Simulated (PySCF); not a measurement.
**C₇H₈N₂: a tour of settings**

Aim: see how C₇H₈N₂ (`C/N=C/c1ccccn1`) answers to the choice of functional, basis, grid and SCF options.

Computed with PySCF 2.14.0, with density-fitted response routines of our own, on a single molecule, in the gas phase or a continuum. Atoms are numbered from 0 throughout.

## Step 1: Starting geometry

17 atoms, charge 0, multiplicity 1; geometry from: GFN2-xTB.

Bonds of the start (Å): C0–N1 1.42, N1–C2 1.26, C2–C3 1.46, C3–C4 1.40, C4–C5 1.38, C5–C6 1.39, C6–C7 1.39, C7–N8 1.32, N8–C3 1.33, C0–H9 1.09, C0–H10 1.09, C0–H11 1.10, C2–H12 1.10, C4–H13 1.08, C5–H14 1.08, C6–H15 1.08, C7–H16 1.08.

## Step 2: Nuclear shieldings: PBE0/pcSseg-1

What the job is given:

```
{"job": {"kind": "nmr", "xc": "PBE0", "basis": "pcSseg-1"}, "charge": 0, "multiplicity": 1}
C      3.384655    -0.155621    -0.014431
N      2.024767     0.236271     0.150347
C      1.105218    -0.625338     0.105109
C     -0.297938    -0.259980     0.264216
C     -0.692978     1.059171     0.496915
C     -2.041489     1.331141     0.633644
C     -2.947796     0.285209     0.533284
C     -2.454134    -0.990931     0.299818
N     -1.170708    -1.261855     0.169827
H      3.934492     0.138581     0.881193
H      3.800209     0.404578    -0.853555
H      3.517433    -1.231964    -0.190093
H      1.284459    -1.696320    -0.059109
H      0.060608     1.826634     0.563306
H     -2.384294     2.340175     0.814236
H     -4.009139     0.452293     0.631950
H     -3.120364    -1.840015     0.212895
```

With the program's defaults for keys left out, this is: GIAO PBE0/pcSseg-1 NMR shielding, non-relativistic, gas phase.

Started as:

```bash
$ OMP_NUM_THREADS=1 python probes_run.py task.json out
```

One launch serves the whole session: the jobs run in the order shown.

The program printed:

```text
coarse grid: 14688 points
cycle   1  E = -380.4577149801  dE =  1.572e+00  |g| = 3.741e-01  |ddm| = 4.015e+00
cycle   2  E = -380.4424698324  dE =  1.525e-02  |g| = 4.842e-01  |ddm| = 1.031e+00
cycle   3  E = -380.4926425985  dE = -5.017e-02  |g| = 1.144e-01  |ddm| = 5.470e-01
cycle   4  E = -380.4951553889  dE = -2.513e-03  |g| = 4.526e-02  |ddm| = 1.307e-01
cycle   5  E = -380.4955671437  dE = -4.118e-04  |g| = 1.498e-02  |ddm| = 5.239e-02
cycle   6  E = -380.4956099644  dE = -4.282e-05  |g| = 4.601e-03  |ddm| = 1.715e-02
cycle   7  E = -380.4956144310  dE = -4.467e-06  |g| = 1.607e-03  |ddm| = 6.201e-03
final grid: 143416 points
cycle   8  E = -380.5457571747  dE = -3.916e-05  |g| = 7.740e-03  |ddm| = 4.251e-02
cycle   9  E = -380.5457520181  dE =  5.157e-06  |g| = 9.072e-03  |ddm| = 1.624e-02
cycle  10  E = -380.5457714474  dE = -1.943e-05  |g| = 2.292e-03  |ddm| = 9.168e-03
cycle  11  E = -380.5457727668  dE = -1.319e-06  |g| = 3.333e-04  |ddm| = 2.511e-03
cycle  12  E = -380.5457727854  dE = -1.858e-08  |g| = 1.582e-04  |ddm| = 4.146e-04
cycle  13  E = -380.5457727909  dE = -5.516e-09  |g| = 2.526e-05  |ddm| = 1.689e-04
cycle  14  E = -380.5457727910  dE = -1.031e-10  |g| = 1.455e-05  |ddm| = 3.379e-05
converged SCF energy = -380.5457727910

GIAO shielding tensors (ppm)
atom      isotropic    diamagn.    paramagn.     s11        s22        s33       span
  0 C      135.152     245.022    -109.870    110.514    119.042    175.899     65.385
  1 N     -119.888     329.121    -449.009   -520.282   -108.876    269.494    789.776
  2 C       17.155     253.820    -236.666    -80.308     48.091     83.681    163.989
  3 C       26.398     254.698    -228.300    -74.671      8.197    145.668    220.339
  4 C       59.304     254.322    -195.018    -52.229     44.758    185.384    237.613
  5 C       45.087     253.035    -207.948    -69.915     24.135    181.042    250.956
  6 C       57.587     258.419    -200.832    -55.546     51.439    176.870    232.416
  7 C       32.140     249.220    -217.080    -77.019     27.136    146.301    223.320
  8 N      -93.472     330.580    -424.052   -408.900   -160.576    289.059    697.959
  9 H       27.469      27.089       0.381     24.523     26.377     31.508      6.985
 10 H       27.442      27.659      -0.216     24.466     26.425     31.437      6.971
 11 H       28.247      27.916       0.331     25.781     26.996     31.963      6.182
 12 H       23.159      32.354      -9.195     21.318     22.207     25.951      4.633
 13 H       23.117      33.857     -10.739     18.817     22.513     28.022      9.205
 14 H       23.711      30.476      -6.765     20.462     23.635     27.036      6.574
 15 H       24.352      29.567      -5.216     21.910     23.690     27.454      5.544
 16 H       22.763      29.238      -6.475     18.804     22.917     26.567      7.763
```

Wall time 43 s (1 thread of Arm Neoverse N1, shared host); peak memory 0.78 GiB.

Shifts follow as δ = σ(reference) − σ, with reference shieldings (ppm) from runs at the same level and on the same kind of geometry: 1H TMS 31.72, 13C TMS 186.9, 15N NH3 267.7. The references are single molecules in the gas phase, so shifts against H2O, NH3, PH3, H3PO4 or CFCl3 are not on the usual liquid scales and can be off by tens of ppm. Atoms listed in one row are averaged.

```csv
atoms,environment,σ (ppm),δ (ppm),δ scaled to CDCl3
C2,C=N carbon,17.2,169.8,163.8
C3,substituted aromatic carbon next to a ring nitrogen,26.4,160.5,154.8
C7,aromatic CH next to a ring nitrogen,32.1,154.8,149.2
C5,aromatic CH,45.1,141.8,136.5
C6,aromatic CH,57.6,129.3,124.3
C4,aromatic CH,59.3,127.6,122.6
C0,methyl carbon bonded to N,135.2,51.8,48.6
H16,hydrogen on an aromatic CH next to a ring nitrogen,22.76,8.95,8.55
H13,hydrogen on an aromatic CH,23.12,8.60,8.21
H12,hydrogen on a C=N carbon,23.16,8.56,8.17
H14,hydrogen on an aromatic CH,23.71,8.01,7.65
H15,hydrogen on an aromatic CH,24.35,7.37,7.05
"H9, H10, H11",hydrogen on a methyl carbon bonded to N,27.72,4.00,3.87
N1,imine nitrogen,-119.9,387.6,–
N8,pyridine-type ring nitrogen,-93.5,361.2,–
```

The scaled column applies a straight-line fit of computed shieldings to shifts measured in CDCl3 (root-mean-square error 0.16 ppm for H, 1.9 ppm for C).

The run also stored atomic charges by several schemes (e):

```csv
atoms,Mulliken,IAO,Hirshfeld,ESP fit
C0,-0.09,-0.30,-0.07,-0.22
N1,-0.44,-0.27,-0.13,-0.40
C2,0.21,0.02,0.03,0.28
C3,0.02,0.11,0.05,0.48
C4,-0.03,-0.16,-0.04,-0.45
C5,0.00,-0.12,-0.03,0.29
C6,-0.17,-0.18,-0.05,-0.66
C7,0.15,-0.01,0.01,0.60
N8,-0.44,-0.28,-0.16,-0.75
```

Mayer bond orders: C0–N1 1.00, N1–C2 1.89, C2–C3 1.08, C3–C4 1.31, C4–C5 1.44, C5–C6 1.41, C6–C7 1.39, C7–N8 1.50, N8–C3 1.46.

Ring of atoms C3, C4, C5, C6, C7, N8: NICS(0) -6.7, NICS(1) -10.9, NICS(1)zz -27.2 ppm (means of both faces).

## Step 3: Excited states and response: PBE0/def2-SVPD

Settings changed since step 2:

```diff
@@ -1,2 +1,2 @@
-{"job": {"kind": "nmr", "xc": "PBE0", "basis": "pcSseg-1"}, "charge": 0, "multiplicity": 1}
+{"job": {"kind": "uv", "xc": "PBE0", "basis": "def2-SVPD", "nstates": 6, "ntriplets": 2}, "charge": 0, "multiplicity": 1}
 C      3.384655    -0.155621    -0.014431
```

With the program's defaults for keys left out, this is: TDDFT PBE0/def2-SVPD, vertical, gas phase, core orbitals frozen in the response.

The program printed:

```text
coarse grid: 14688 points
cycle   1  E = -380.2513532211  dE =  1.487e+00  |g| = 3.588e-01  |ddm| = 1.040e+01
cycle   2  E = -380.2349682428  dE =  1.638e-02  |g| = 4.749e-01  |ddm| = 3.196e+00
cycle   3  E = -380.2849901550  dE = -5.002e-02  |g| = 1.063e-01  |ddm| = 1.608e+00
cycle   4  E = -380.2871708739  dE = -2.181e-03  |g| = 4.431e-02  |ddm| = 2.974e-01
cycle   5  E = -380.2875827209  dE = -4.118e-04  |g| = 1.464e-02  |ddm| = 1.569e-01
cycle   6  E = -380.2876249168  dE = -4.220e-05  |g| = 4.629e-03  |ddm| = 7.458e-02
cycle   7  E = -380.2876296912  dE = -4.774e-06  |g| = 1.510e-03  |ddm| = 3.057e-02
final grid: 143416 points
cycle   8  E = -380.3367997077  dE = -4.272e-05  |g| = 7.332e-03  |ddm| = 2.312e-01
cycle   9  E = -380.3367942836  dE =  5.424e-06  |g| = 8.791e-03  |ddm| = 4.839e-02
cycle  10  E = -380.3368130886  dE = -1.881e-05  |g| = 2.160e-03  |ddm| = 2.509e-02
cycle  11  E = -380.3368142653  dE = -1.177e-06  |g| = 3.329e-04  |ddm| = 7.102e-03
cycle  12  E = -380.3368142858  dE = -2.052e-08  |g| = 1.489e-04  |ddm| = 1.499e-03
cycle  13  E = -380.3368142908  dE = -4.972e-09  |g| = 2.667e-05  |ddm| = 5.206e-04
cycle  14  E = -380.3368142910  dE = -1.455e-10  |g| = 1.145e-05  |ddm| = 2.064e-04
converged SCF energy = -380.3368142910

Static polarisability (au): isotropic 100.574, principal 57.161 94.772 149.789

Singlet excitations
state   eV       nm        f      main configurations
  1   4.1728    297.1   0.00096   H-1->L 0.95
  2   4.4826    276.6   0.00010   H-2->L 0.97
  3   5.0787    244.1   0.00299   H-2->L+1 0.59, H-1->L+1 0.39
  4   5.0998    243.1   0.31886   H->L 0.74, H-3->L 0.10, H->L+1 0.10
  5   5.4053    229.4   0.10644   H->L+1 0.55, H-3->L 0.23, H->L 0.20
  6   5.6464    219.6   0.00044   H-1->L+1 0.60, H-2->L+1 0.39

Triplet excitations (Tamm-Dancoff, eV): 3.4263 3.5449
```

It took 72 s on 1 thread of Arm Neoverse N1, shared host; peak memory 0.94 GiB.

Frontier orbitals and where they lie:

```csv
orbital,eV,atoms
HOMO−3,-8.43,"C5 25 %, N8 24 %, C4 17 %"
HOMO−2,-7.61,"N8 48 %, N1 13 %, C7 9 %"
HOMO−1,-7.32,"N1 46 %, C2 11 %, N8 11 %"
HOMO,-7.28,"C6 16 %, N1 16 %, C4 14 %"
LUMO,-1.56,"N1 20 %, C3 14 %, C2 14 %"
LUMO+1,-0.76,"C5 22 %, C4 19 %, C7 18 %"
LUMO+2,0.95,"C6 13 %, C5 13 %, C7 11 %"
```

With each of the 6 states as a Gaussian band of 0.4 eV half-width at 1/e, the curve within the window shown has maxima at 241 nm (ε 16,000) L/(mol cm). Beyond the last state computed it falls off for lack of states. The curve at chosen wavelengths:

| nm | ε (L/mol/cm) |
| --- | --- |
| 209 | 849 |
| 215 | 2529 |
| 220 | 4980 |
| 226 | 8929 |
| 231 | 12307 |
| 237 | 15130 |
| 242 | 15659 |
| 248 | 14006 |
| 253 | 11349 |
| 259 | 7762 |
| 264 | 5141 |
| 270 | 2838 |
| 275 | 1612 |
| 281 | 768 |
| 286 | 403 |
| 292 | 190 |
| 297 | 109 |
| 303 | 64 |
| 308 | 46 |
| 314 | 33 |
| 319 | 26 |
| 325 | 19 |
| 330 | 14 |
| 336 | 10 |
| 341 | 7 |
| 347 | 4 |

Further results of this job:

```csv
property,computed
dipole moment (D),1.01
polarisability (Å³),14.90
HOMO–LUMO gap (eV),5.72
−ε(HOMO) (eV),7.28
```

## Step 4: Shielding tensors: B3LYP/pcSseg-1 in dichloromethane

Settings changed since step 3:

```diff
@@ -1,2 +1,2 @@
-{"job": {"kind": "uv", "xc": "PBE0", "basis": "def2-SVPD", "nstates": 6, "ntriplets": 2}, "charge": 0, "multiplicity": 1}
+{"job": {"kind": "nmr", "xc": "B3LYP", "basis": "pcSseg-1", "solvent": "dichloromethane", "pop": false, "scf": {"damp": 0.2}}, "charge": 0, "multiplicity": 1}
 C      3.384655    -0.155621    -0.014431
```

With the program's defaults for keys left out, this is: GIAO B3LYP/pcSseg-1 NMR shielding, non-relativistic, IEF-PCM dichloromethane.

The program printed:

```text
damping 0.20 in the first 6 cycles
final grid: 143416 points
cycle   1  E = -380.9706060731  dE =  1.482e+00  |g| = 4.138e-01  |ddm| = 4.029e+00
cycle   2  E = -380.9829144333  dE = -1.231e-02  |g| = 3.809e-01  |ddm| = 8.842e-01
cycle   3  E = -380.9683250207  dE =  1.459e-02  |g| = 4.666e-01  |ddm| = 6.834e-01
cycle   4  E = -380.9304095365  dE =  3.792e-02  |g| = 6.197e-01  |ddm| = 9.033e-01
cycle   5  E = -380.8609837505  dE =  6.943e-02  |g| = 8.498e-01  |ddm| = 1.175e+00
cycle   6  E = -380.4242300480  dE =  4.368e-01  |g| = 1.585e+00  |ddm| = 2.564e+00
cycle   7  E = -379.3966648610  dE =  1.028e+00  |g| = 2.774e+00  |ddm| = 3.582e+00
cycle   8  E = -381.0000005627  dE = -1.603e+00  |g| = 2.502e-01  |ddm| = 1.748e+00
cycle   9  E = -381.0111626639  dE = -1.116e-02  |g| = 1.232e-01  |ddm| = 2.653e-01
cycle  10  E = -381.0148424992  dE = -3.680e-03  |g| = 2.520e-02  |ddm| = 1.152e-01
cycle  11  E = -381.0149777012  dE = -1.352e-04  |g| = 1.068e-02  |ddm| = 3.237e-02
cycle  12  E = -381.0150048977  dE = -2.720e-05  |g| = 2.003e-03  |ddm| = 1.229e-02
cycle  13  E = -381.0150056349  dE = -7.371e-07  |g| = 9.952e-04  |ddm| = 2.480e-03
cycle  14  E = -381.0150058756  dE = -2.408e-07  |g| = 2.487e-04  |ddm| = 1.055e-03
cycle  15  E = -381.0150058892  dE = -1.362e-08  |g| = 6.636e-05  |ddm| = 2.816e-04
cycle  16  E = -381.0150058902  dE = -9.197e-10  |g| = 2.627e-05  |ddm| = 7.050e-05
converged SCF energy = -381.0150058902

GIAO shielding tensors (ppm)
atom      isotropic    diamagn.    paramagn.     s11        s22        s33       span
  0 C      129.618     244.310    -114.691    104.957    112.322    171.576     66.619
  1 N     -120.074     329.990    -450.064   -506.129   -118.655    264.563    770.692
  2 C       11.623     253.414    -241.790    -84.755     41.768     77.857    162.611
  3 C       20.829     255.585    -234.756    -79.763      1.406    140.845    220.608
  4 C       53.833     254.608    -200.775    -59.500     41.399    179.600    239.099
  5 C       37.562     252.411    -214.849    -78.817     14.418    177.085    255.902
  6 C       50.140     257.302    -207.162    -64.789     42.875    172.335    237.124
  7 C       26.033     249.996    -223.963    -83.329     20.455    140.972    224.301
  8 N      -88.488     332.978    -421.467   -383.555   -163.385    281.475    665.030
  9 H       27.548      26.985       0.563     24.661     26.473     31.510      6.849
 10 H       27.526      27.619      -0.093     24.608     26.528     31.443      6.835
 11 H       28.198      27.938       0.260     25.734     27.056     31.805      6.070
 12 H       23.286      32.666      -9.380     21.592     22.358     25.909      4.316
 13 H       23.300      34.281     -10.981     19.104     22.595     28.202      9.098
 14 H       23.639      30.264      -6.625     20.418     23.481     27.017      6.599
 15 H       24.252      29.206      -4.954     21.807     23.565     27.385      5.578
 16 H       22.941      29.182      -6.241     18.931     23.258     26.633      7.701
```

Wall time 53 s (1 thread of Arm Neoverse N1, shared host); peak memory 0.97 GiB.

Key values: δ C2 171.1, C3 161.9, C7 156.7, C5 145.1, H16 8.87, H12 8.52 ppm.

## Step 5: NMR shieldings: PW91/pcSseg-1

Settings changed since step 4:

```diff
@@ -1,2 +1,2 @@
-{"job": {"kind": "nmr", "xc": "B3LYP", "basis": "pcSseg-1", "solvent": "dichloromethane", "pop": false, "scf": {"damp": 0.2}}, "charge": 0, "multiplicity": 1}
+{"job": {"kind": "nmr", "xc": "PW91", "basis": "pcSseg-1", "pop": true, "gauge": [0, 0, 0], "scf": {"conv": 0.001, "max_cycle": 58}}, "charge": 0, "multiplicity": 1}
 C      3.384655    -0.155621    -0.014431
```

Level: common gauge origin PW91/pcSseg-1 NMR shielding, non-relativistic, gas phase.

The program printed:

```text
final grid: 143416 points
cycle   1  E = -380.7805715775  dE =  1.248e+00  |g| = 5.236e-01  |ddm| = 4.091e+00
cycle   2  E = -380.6857408894  dE =  9.483e-02  |g| = 8.187e-01  |ddm| = 1.840e+00
cycle   3  E = -380.8395549668  dE = -1.538e-01  |g| = 2.675e-01  |ddm| = 1.215e+00
cycle   4  E = -380.8553000655  dE = -1.575e-02  |g| = 7.304e-02  |ddm| = 2.843e-01
cycle   5  E = -380.8563182298  dE = -1.018e-03  |g| = 3.139e-02  |ddm| = 9.367e-02
cycle   6  E = -380.8565279356  dE = -2.097e-04  |g| = 7.520e-03  |ddm| = 3.596e-02
converged SCF energy = -380.8565279356

GIAO shielding tensors (ppm)
atom      isotropic    diamagn.    paramagn.     s11        s22        s33       span
  0 C      121.588     269.296    -147.707     95.738     97.690    171.337     75.599
  1 N      -99.035     476.251    -575.286   -504.505    -73.559    280.958    785.463
  2 C       51.107     464.934    -413.827    -36.286     64.157    125.449    161.735
  3 C       75.370     529.836    -454.466    -40.184     64.630    201.664    241.848
  4 C       92.234     460.341    -368.107    -11.938     66.818    221.823    233.760
  5 C       51.847     358.864    -307.018    -42.417     10.762    187.195    229.612
  6 C       47.878     305.520    -257.642    -29.191      4.737    168.088    197.280
  7 C       35.630     334.641    -299.011    -34.715     -3.002    144.605    179.320
  8 N      -69.514     484.547    -554.061   -398.025   -111.610    301.092    699.117
  9 H       10.621     -72.105      82.726    -10.576     -0.766     43.205     53.780
 10 H       14.918     -43.526      58.443     -6.264      5.851     45.166     51.430
 11 H       22.422      -7.322      29.744     -2.103     18.640     50.730     52.832
 12 H       35.778      76.410     -40.632     13.839     39.116     54.379     40.540
 13 H       39.514     106.225     -66.711     18.870     38.476     61.198     42.328
 14 H       10.518     -58.698      69.215    -15.385      4.459     42.479     57.864
 15 H       -4.958    -146.540     141.582    -33.795    -13.893     32.813     66.609
 16 H        4.393     -89.072      93.465    -20.896     -5.108     39.183     60.079
```

Run time: 30 s. Hardware: 1 thread of Arm Neoverse N1, shared host; peak memory 0.73 GiB.

A normal end doesn't make this result sound: the SCF threshold of 0.001 Eh is far too loose; a common gauge origin replaces GIAOs, so the shieldings depend on where the origin lies. Its shieldings differ from those of step 2 (PBE0/pcSseg-1) by up to 49 ppm (C3).

[end of part 1 of 2]
